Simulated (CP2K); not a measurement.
# CH6FNSn (SMILES [CH3][SnH]([NH2])[F]) at PBE/TZV2P-MOLOPT-PBE-GTH (core potential), part 2 of 2

CP2K 2026.2.

### Step 3. The distorted shape

qs.inp

```
&FORCE_EVAL
 METHOD Quickstep
 &DFT
  BASIS_SET_FILE_NAME BASIS_MOLOPT_UZH
  POTENTIAL_FILE_NAME POTENTIAL_UZH
  # Quickstep
  &QS
   METHOD GPW
   EPS_DEFAULT 1.0E-10
  &END
  &MGRID
   CUTOFF 400
   REL_CUTOFF 50
   NGRIDS 4
  &END
  # no periodic images
  &POISSON
   PERIODIC NONE
   POISSON_SOLVER MULTIPOLE
  &END
  # SCF settings
  &SCF
   SCF_GUESS ATOMIC
   EPS_SCF 1.0E-06
   MAX_SCF 30
   &OT
    MINIMIZER DIIS
    PRECONDITIONER FULL_ALL
   &END
   &OUTER_SCF
    EPS_SCF 1.0E-06
    MAX_SCF 8
   &END
  &END
  &XC
   &XC_FUNCTIONAL PBE
   &END
  &END
  &PRINT
   &MOMENTS
    PERIODIC F
    REFERENCE COM
    MAX_MOMENT 1
   &END
   &MO_CUBES
    NLUMO 1
    NHOMO -1
    WRITE_CUBE F
   &END
   &HIRSHFELD OFF
   &END
  &END
 &END
 # atoms, cell and kinds
 &SUBSYS
  &CELL
   ABC 11.4 11 12
   PERIODIC NONE
  &END
  &COORD
   UNIT bohr
   C     -2.5776072     2.0996029     3.0680913
   Sn    -0.6676610    -0.9447459     1.2947723
   N      2.2326906    -2.1940438     3.3708254
   F     -3.1167461    -3.6495109     1.3692275
   H     -2.8954592     1.6243368     5.0472015
   H     -1.4609681     3.8264346     2.9494165
   H     -4.3955238     2.3936443     2.1479837
   H      0.7810238    -0.6222868    -4.3091425
   H      2.6059115    -1.2973688     5.0099739
   H      3.8567213    -2.6226337     2.4722607
  &END
  &TOPOLOGY
   &CENTER_COORDINATES
   &END
  &END
  &KIND C
   BASIS_SET TZV2P-MOLOPT-PBE-GTH-q4
   POTENTIAL GTH-PBE-q4
  &END
  &KIND Sn
   BASIS_SET TZV2P-MOLOPT-PBE-GTH-q14
   POTENTIAL GTH-PBE-q14
  &END
  &KIND N
   BASIS_SET TZV2P-MOLOPT-PBE-GTH-q5
   POTENTIAL GTH-PBE-q5
  &END
  &KIND F
   BASIS_SET TZV2P-MOLOPT-PBE-GTH-q7
   POTENTIAL GTH-PBE-q7
  &END
  &KIND H
   BASIS_SET TZV2P-MOLOPT-PBE-GTH-q1
   POTENTIAL GTH-PBE-q1
  &END
 &END
&END

&GLOBAL
 PROJECT_NAME qs
 RUN_TYPE ENERGY
 PRINT_LEVEL MEDIUM
&END
```

Command:

```sh
$ OMP_NUM_THREADS=1 cp2k.psmp qs.inp > qs.out
```

What it wrote:

```text
CP2K| version string:                                       CP2K version 2026.2
 CP2K| Input file name                                                    qs.inp

 GLOBAL| Basis set file name                                    BASIS_MOLOPT_UZH
 GLOBAL| Potential file name                                       POTENTIAL_UZH
 GLOBAL| Coordinate file name                                      __STD_INPUT__
 GLOBAL| Method name                                                        CP2K
 GLOBAL| Project name                                                         qs
 GLOBAL| Run type                                                         ENERGY
 GLOBAL| FFT library                                                       FFTW3
 GLOBAL| Diagonalization library                                       ScaLAPACK
 GLOBAL| Global print level                                               MEDIUM
 GLOBAL| Total number of message passing processes                             1
 GLOBAL| Number of threads for this process                                    1
 GLOBAL| CPU model name                                                  UNKNOWN

 CELL| Volume [angstrom^3]:                                          1504.800000
 CELL| Vector a [angstrom]:      11.400     0.000     0.000   |a| =    11.400000
 CELL| Vector b [angstrom]:       0.000    11.000     0.000   |b| =    11.000000
 CELL| Vector c [angstrom]:       0.000     0.000    12.000   |c| =    12.000000
 CELL| Angle (b,c), alpha [degree]:                                    90.000000
 CELL| Angle (a,c), beta  [degree]:                                    90.000000
 CELL| Angle (a,b), gamma [degree]:                                    90.000000
 CELL| Numerically orthorhombic:                                             YES
 CELL| Periodicity                                                          NONE

 GENERATE| WARNING:: No connections detected for Hydrogen - Atom Nr:         8 !
 GENERATE|  Preliminary Number of Bonds generated:                             0
 GENERATE|  Achieved consistency in connectivity generation.

 PW_GRID| Information for grid number                                          1
 PW_GRID| Cutoff [a.u.]                                                     22.1
 PW_GRID| spherical cutoff:                                                   NO
 PW_GRID|   Bounds   1              0      49                Points:          50
 PW_GRID|   Bounds   2              0      49                Points:          50
 PW_GRID|   Bounds   3              0      49                Points:          50
 PW_GRID| Volume element (a.u.^3)  0.8124E-01     Volume (a.u.^3)     10154.8939
 PW_GRID| Grid span                                                    HALFSPACE

 DFT| Spin restricted Kohn-Sham (RKS) calculation                            RKS
 DFT| Multiplicity                                                             1
 DFT| Number of spin states                                                    1
 DFT| Charge                                                                   0
 DFT| Self-interaction correction (SIC)                                       NO
 DFT| Cutoffs: density                                              1.000000E-10
 DFT|          gradient                                             1.000000E-10
 DFT|          tau                                                  1.000000E-10
 DFT|          cutoff_smoothing_range                               0.000000E+00
 DFT| XC density smoothing                                                  NONE
 DFT| XC derivatives                                                          PW

 FUNCTIONAL| PBE:

 QS| Method:                                                                 GPW
 QS| Density plane wave grid type                        NON-SPHERICAL FULLSPACE
 QS| Number of grid levels:                                                    4
 QS| Density cutoff [a.u.]:                                                200.0
 QS| Multi grid cutoff [a.u.]: 1) grid level                               200.0
 QS|                           2) grid level                                66.7
 QS|                           3) grid level                                22.2
 QS|                           4) grid level                                 7.4
 QS| Grid level progression factor:                                          3.0
 QS| Relative density cutoff [a.u.]:                                        25.0
 QS| Interaction thresholds: eps_pgf_orb:                                1.0E-05
 QS|                         eps_filter_matrix:                          0.0E+00
 QS|                         eps_core_charge:                            1.0E-12
 QS|                         eps_rho_gspace:                             1.0E-10
 QS|                         eps_rho_rspace:                             1.0E-10
 QS|                         eps_gvg_rspace:                             1.0E-05
 QS|                         eps_ppl:                                    1.0E-02
 QS|                         eps_ppnl:                                   1.0E-07

 ATOMIC KIND INFORMATION

  1. Atomic kind: C                                     Number of atoms:       1

     Orbital Basis Set                                   TZV2P-MOLOPT-PBE-GTH-q4

       Number of orbital shell sets:                                           1
       Number of orbital shells:                                               9
[... 180 lines left out ...]
  Step     Update method      Time    Convergence         Total energy    Change
[... 1 line left out ...]
  Decoupling Energy:                                               0.0019498388
[... 1 line left out ...]
  Decoupling Energy:                                               0.0015380554
[... 1 line left out ...]
  Decoupling Energy:                                               0.0013141735
[... 1 line left out ...]
  Decoupling Energy:                                               0.0021152981
[... 1 line left out ...]
  Decoupling Energy:                                               0.0014053640
[... 1 line left out ...]
  Decoupling Energy:                                               0.0007921483
[... 1 line left out ...]
  Decoupling Energy:                                               0.0007478531
[... 1 line left out ...]
  Decoupling Energy:                                               0.0005908031
[... 1 line left out ...]
  Decoupling Energy:                                               0.0004174858
[... 1 line left out ...]
  Decoupling Energy:                                               0.0001436065
[... 1 line left out ...]
  Decoupling Energy:                                               0.0002383210
[... 1 line left out ...]
  Decoupling Energy:                                               0.0006794342
[... 1 line left out ...]
  Decoupling Energy:                                               0.0003263936
[... 1 line left out ...]
  Decoupling Energy:                                               0.0001784293
[... 1 line left out ...]
  Decoupling Energy:                                               0.0006760491
[... 1 line left out ...]
  Decoupling Energy:                                               0.0006705313
[... 1 line left out ...]
  Decoupling Energy:                                               0.0008995928
[... 1 line left out ...]
  Decoupling Energy:                                               0.0005498749
[... 1 line left out ...]
  Decoupling Energy:                                               0.0006276328
[... 1 line left out ...]
  Decoupling Energy:                                               0.0007059934
[... 1 line left out ...]
  Decoupling Energy:                                               0.0007069849
[... 1 line left out ...]
  Decoupling Energy:                                               0.0007391950
[... 1 line left out ...]
  Decoupling Energy:                                               0.0007152209
[... 1 line left out ...]
  Decoupling Energy:                                               0.0007267492
[... 1 line left out ...]
  Decoupling Energy:                                               0.0007229069
[... 1 line left out ...]
  Decoupling Energy:                                               0.0007234497
[... 1 line left out ...]
  Decoupling Energy:                                               0.0007240198
[... 1 line left out ...]
  Decoupling Energy:                                               0.0007213005
[... 1 line left out ...]
  Decoupling Energy:                                               0.0007209276
[... 1 line left out ...]
  Decoupling Energy:                                               0.0007210934
[... 11 lines left out ...]
  Core Hamiltonian energy:                                     64.40264292578438
  Hartree energy:                                              62.26954452693509
  Exchange-correlation energy:                                -19.23380331000844
[... 1 line left out ...]
  Total energy:                                              -110.88789466747504

  outer SCF iter =    1 RMS gradient =   0.46E-04 energy =       -110.8878946675

  ----------------------------------- OT ---------------------------------------
  Minimizer      : DIIS                : direct inversion
                                         in the iterative subspace
                                         using   7 DIIS vectors
                                         safer DIIS on
  Preconditioner : FULL_ALL            : diagonalization, state selective
  Precond_solver : DEFAULT
  stepsize       :    0.15000000                  energy_gap     :    0.08000000
  eps_taylor     :   0.10000E-15                  max_taylor     :             4
  ----------------------------------- OT ---------------------------------------

  Step     Update method      Time    Convergence         Total energy    Change
  ------------------------------------------------------------------------------
  Decoupling Energy:                                               0.0007186207
     1 OT DIIS     0.15E+00    4.5     0.00003166      -110.8878949865 -3.19E-07
  Decoupling Energy:                                               0.0007196810
     2 OT DIIS     0.15E+00    2.2     0.00002468      -110.8878952208 -2.34E-07
  Decoupling Energy:                                               0.0007190482
     3 OT DIIS     0.15E+00    2.2     0.00000999      -110.8878953066 -8.58E-08
  Decoupling Energy:                                               0.0007187358
     4 OT DIIS     0.15E+00    2.2     0.00000588      -110.8878953298 -2.32E-08
  Decoupling Energy:                                               0.0007191013
     5 OT DIIS     0.15E+00    2.2     0.00000178      -110.8878953325 -2.71E-09
  Decoupling Energy:                                               0.0007190273
     6 OT DIIS     0.15E+00    2.2     0.00000023      -110.8878953328 -3.05E-10

  *** SCF run converged in     6 steps ***

  Electronic density on regular grids:        -35.9999999957        0.0000000043
  Core density on regular grids:               35.9999999977       -0.0000000023
  Total charge density on r-space grids:        0.0000000021
  Total charge density g-space grids:           0.0000000021

  Overlap energy of the core charge distribution:               0.00000119565284
  Self energy of the core charge distribution:               -218.32628000583887
  Core Hamiltonian energy:                                     64.40320125490987
  Hartree energy:                                              62.26910365231929
  Exchange-correlation energy:                                -19.23392142982923

  Total energy:                                              -110.88789533278610

  outer SCF iter =    2 RMS gradient =   0.23E-06 energy =       -110.8878953328
  outer SCF loop converged in   2 iterations or   36 steps

 !-----------------------------------------------------------------------------!
                     Mulliken Population Analysis

 #  Atom  Element  Kind  Atomic population                           Net charge
       1     C        1          4.035974                             -0.035974
       2     Sn       2         13.130723                              0.869277
       3     N        3          5.417369                             -0.417369
[... 6 lines of this table left out ...]
      10     H        5          0.917112                              0.082888
 # Total charge                             36.000000                 -0.000000

 !-----------------------------------------------------------------------------!

 ELECTRIC/MAGNETIC MOMENTS
  Reference Point [Bohr]             10.21810996      9.22317285     12.60210950
  Charges
    Electronic=    -36.00000000    Core=    36.00000000    Total=    -0.00000000
  Dipoles are based on the traditional operator.
  Dipole moment [Debye]
    X=  0.1440989E+01 Y=  0.3105933E+01 Z=  0.2564869E+01  Total=      4.2780630

  Eigenvalues of the occupied subspace spin            1
 ---------------------------------------------
      -1.04615067     -0.98473058     -0.97928139     -0.97750416
      -0.97634766     -0.95238150     -0.77478847     -0.65563129
      -0.46192822     -0.45205484     -0.39415239     -0.39357641
      -0.35329612     -0.33442722     -0.32142547     -0.30116478
      -0.24358462     -0.21733110
 Fermi Energy [eV] :   -5.913880

  Using OT eigensolver for additional unoccupied orbitals spin            1
  Lowest Eigenvalues of the unoccupied subspace spin            1
 -----------------------------------------------------
 WARNING : did not converge in ot_eigensolver
 number of iterations          299  exceeded maximum
 current gradient / target gradient   1.1259680197652291E-004  /    1.0000000000000001E-005
      -0.15180134

 HOMO - LUMO gap [eV] :    1.783155

 ENERGY| Total FORCE_EVAL ( QS ) energy [hartree]           -110.887895332786101

 MEMORY| Estimated peak process memory [MiB]                                1115

 -------------------------------------------------------------------------------
 ----                             MULTIGRID INFO                            ----
 -------------------------------------------------------------------------------
 count for grid        1:         110457          cutoff [a.u.]          200.00
 count for grid        2:          60665          cutoff [a.u.]           66.67
 count for grid        3:          31747          cutoff [a.u.]           22.22
 count for grid        4:          12681          cutoff [a.u.]            7.41
 total gridlevel count  :         215550

 -------------------------------------------------------------------------------
 -                                                                             -
 -                                T I M I N G                                  -
 -                                                                             -
 -------------------------------------------------------------------------------
 SUBROUTINE                       CALLS  ASD         SELF TIME        TOTAL TIME
                                MAXIMUM       AVERAGE  MAXIMUM  AVERAGE  MAXIMUM
 CP2K                                 1  1.0    0.181    0.181   84.671   84.671
 qs_energies                          1  2.0    0.000    0.000   83.866   83.866
 scf_env_do_scf                       1  3.0    0.000    0.000   81.834   81.834
 scf_env_do_scf_inner_loop           36  4.0    0.003    0.003   77.774   77.774
 qs_ks_update_qs_env                 38  5.0    0.000    0.000   69.352   69.352
 rebuild_ks_matrix                   36  6.0    0.000    0.000   69.348   69.348
 qs_ks_build_kohn_sham_matrix        36  7.0    0.004    0.004   69.348   69.348
 qs_vxc_create                       36  8.0    0.001    0.001   53.994   53.994
 xc_vxc_pw_create                    36  9.0    0.525    0.525   53.994   53.994
 fft_wrap_pw1pw2                    618 10.3    0.011    0.011   47.817   47.817
 fft_wrap_pw1pw2_200                399 11.8    5.662    5.662   46.458   46.458
 xc_rho_set_and_dset_create          36 10.0    0.370    0.370   33.688   33.688
 xc_pw_derive                       216 11.0    0.002    0.002   27.145   27.145
 fft3d_s                            619 12.3   25.090   25.090   25.099   25.099
 xc_functional_eval                  36 11.0    0.000    0.000   21.784   21.784
 -------------------------------------------------------------------------------

 -------------------------------------------------------------------------------
```

Run time: 85 s. Hardware: 1 thread of Arm Neoverse V1, shared host; peak memory 1.1 GiB.

### Step 4. Outcome

This closing draws on all 2 parts.

Level: PBE/TZV2P-MOLOPT-PBE-GTH (core potential).

```
                                                          quantity          value
                                         first shape: total energy  -110.98673 Eh
                                        first shape: dipole moment         3.86 D
                                          first shape: HOMO energy       -6.05 eV
                                          first shape: LUMO energy       -1.04 eV
                                        first shape: HOMO–LUMO gap        5.00 eV
                                     distorted shape: total energy  -110.88790 Eh
                                    distorted shape: dipole moment         4.28 D
                                      distorted shape: HOMO energy       -5.91 eV
                                      distorted shape: LUMO energy       -4.13 eV
                                    distorted shape: HOMO–LUMO gap        1.78 eV
energy change with the Sn2–H8 bond stretched from 1.704 to 3.068 Å       2.689 eV
```

What this shows: One bond (distorted shape) is far stretched, which a spin-restricted single reference describes badly; a broken-symmetry solution may lie lower. With the Sn2–H8 bond stretched from 1.704 to 3.068 Å the energy rises by 2.69 eV (62 kcal/mol). The first shape isn't relaxed at this level, so the change isn't measured from a minimum. A restricted reference can't describe the breaking bond well at this length.
